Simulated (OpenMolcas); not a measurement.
**F, step by step**

Wanted: a series of 9 runs (ROHF/cc-pVTZ, CASSCF(7,4)/cc-pVTZ, CASPT2(7,4)/cc-pVTZ, CASPT2[IPEA 0](7,4)/cc-pVTZ, SC-NEVPT2(7,4)/cc-pVTZ, PC-NEVPT2(7,4)/cc-pVTZ, MC-PDFT[tPBE](7,4)/cc-pVTZ, MC-PDFT[ftPBE](7,4)/cc-pVTZ, and more) of F. 

Program for the calculation: OpenMolcas 26.06.

### Step 1. A single-point energy at ROHF/cc-pVTZ (run 1)

Input file mol.xyz:

```xyz
1

F      0.000000     0.000000     0.000000
```

Input file step1.inp:

```
>>> EXPORT MOLCAS_PRINT=2

&GATEWAY
  BasLib
  $CurrDir
  Coord
  mol.xyz
  Basis
  cc-pVTZ
  Group
  NoSym

&SEWARD

&SCF
  UHF
  Spin
  2
  PrOrbitals
  1 1

&RASSCF
  FileOrb
  $Project.UnaOrb
  Spin
  2
  Nactel
  1 0 0
  Inactive
  4
  Ras2
  1
  OutOrbitals
  Canonical
  OrbListing
  Nothing
```

The basis set cc-pVTZ is read from a file made from the Basis Set Exchange's data (not shown).

The run is started by

```
$ export MOLCAS_MEM=1860
$ pymolcas step1.inp > step1.log
```

Log:

```text
--- Start Module: gateway ---
[...]
--- Stop Module: gateway /rc=_RC_ALL_IS_WELL_ ---
[...]
      Basis functions           30
[...]
--- Start Module: scf ---
[...]
       Convergence after   9 Iterations
[...]
::    Total SCF energy                                -99.4055248597
[...]
      Total spin, S                                     0.5017057916
[...]
--- Stop Module: scf /rc=_RC_ALL_IS_WELL_ ---
--- Start Module: rasscf ---
[...]
      Number of active orbitals                  1
[...]
      Spin quantum number                      0.5
[...]
      Active orbitals                            1
[...]
      Number of CSFs                             1
[...]
      Number of root(s) required                 1
[...]
      Convergence after  6 iterations
[...]
      printout of CI-coefficients larger than  0.05 for root  1
      energy=     -99.400935
      conf/sym  1     Coeff  Weight
             1  u   1.00000 1.00000
      Natural orbitals and occupation numbers for root  1
      sym 1:   1.000000
      ************************************************************************************************************************
      *                                                    Final results                                                     *
[...]
::    RASSCF root number  1 Total energy:    -99.40093527
[...]
      Total electronic charge=    9.000000
      Total            charge=   -0.000000
[...]
      Dipole Moment (debye):
      Origin of the operator (angstrom)=    0.0000    0.0000    0.0000
                   X=  5.6419E-16               Y= -2.0976E-16               Z= -1.2139E-16           Total=  6.1404E-16
      Quadrupole Moment (debye*angstrom):
[...]
--- Stop Module: rasscf /rc=_RC_ALL_IS_WELL_ ---
[...]
```

It took 1.9 s on 1 thread of Arm Neoverse V2, shared host; peak memory 0.37 GiB.

### Step 2. The F atom: the energy at CASSCF(7,4)/cc-pVTZ (run 2)

mol.xyz is that of step 1.

Input file step2.input:

```
&gateway
baslib=$CurrDir
coord=mol.xyz
basis=cc-pVTZ
group=NoSym
&seward
&rasscf
fileorb=$CurrDir/step1.RasOrb
spin=2
nactel=7 0 0
inactive=1
ras2=4
orblisting=Nothing
```

The basis set cc-pVTZ is read from a file made from the Basis Set Exchange's data (not shown).

Run the same way, it converges to -99.40094 Eh (log not shown).

Runs 3 to 8 aren't shown in full; the table further down has their settings and results.

### Step 3. The F atom: the energy at MRCI(7,4)/cc-pVTZ (run 9)

mol.xyz is that of step 2.

Input file step9.inp:

```
&GATEWAY
BasLib
$CurrDir
Coord
mol.xyz
Basis
cc-pVTZ
Group
NoSym
&SEWARD
&RASSCF
FileOrb
$CurrDir/step2.RasOrb
Spin
2
Nactel
7 0 0
Inactive
1
Ras2
4
OrbListing
Nothing
&MOTRA
LumOrb
Frozen
1
&GUGA
Electrons
7
Spin
2
Inactive
0
Active
4
CIAll
1
&MRCI
SDCI
```

The basis set cc-pVTZ is read from a file made from the Basis Set Exchange's data (not shown).

Run the same way, it converges to -99.61239 Eh (log not shown).

### Step 4. The series

| run | level | active rule | inactive | energy (Eh) | dipole moment (D) of the reference | wall time |
| --- | --- | --- | --- | --- | --- | --- |
| 1 | ROHF/cc-pVTZ | – | – | -99.400935 | 0.00 | 1.9 s |
| 2 | CASSCF(7,4)/cc-pVTZ | full valence | 1 | -99.400935 | 0.00 | 1.4 s |
| 3 | CASPT2(7,4)/cc-pVTZ | full valence | 1 | -99.608579 | 0.00 | 1.5 s |
| 4 | CASPT2[IPEA 0](7,4)/cc-pVTZ | full valence | 1 | -99.610948 | 0.00 | 1.5 s |
| 5 | SC-NEVPT2(7,4)/cc-pVTZ | full valence | 1 | -99.585732 | 0.00 | 1.5 s |
| 6 | PC-NEVPT2(7,4)/cc-pVTZ | full valence | 1 | -99.586100 | 0.00 | 1.5 s |
| 7 | MC-PDFT[tPBE](7,4)/cc-pVTZ | full valence | 1 | -99.646756 | 0.00 | 1.6 s |
| 8 | MC-PDFT[ftPBE](7,4)/cc-pVTZ | full valence | 1 | -99.677637 | 0.00 | 1.6 s |
| 9 | MRCI(7,4)/cc-pVTZ | full valence | 1 | -99.612387 | 0.00 | 1.6 s |

### Step 5. Outcome

| quantity | value |
| --- | --- |
| F atom, run 9: total energy | -99.61239 Eh |
| F atom, run 9: dipole moment (CASSCF density) | 0.00 D |

What this shows: Below the ROHF energy at the same shape and in the same basis (cc-pVTZ): CASSCF(7,4) +0.0 mEh; CASPT2(7,4) -207.6 mEh; CASPT2[IPEA 0](7,4) -210.0 mEh; SC-NEVPT2(7,4) -184.8 mEh; PC-NEVPT2(7,4) -185.2 mEh; MRCI(7,4) -211.5 mEh. Active-space methods hold only the correlation inside their space unless a perturbation or CI step follows. All runs together took 14 s, the longest 1.9 s.
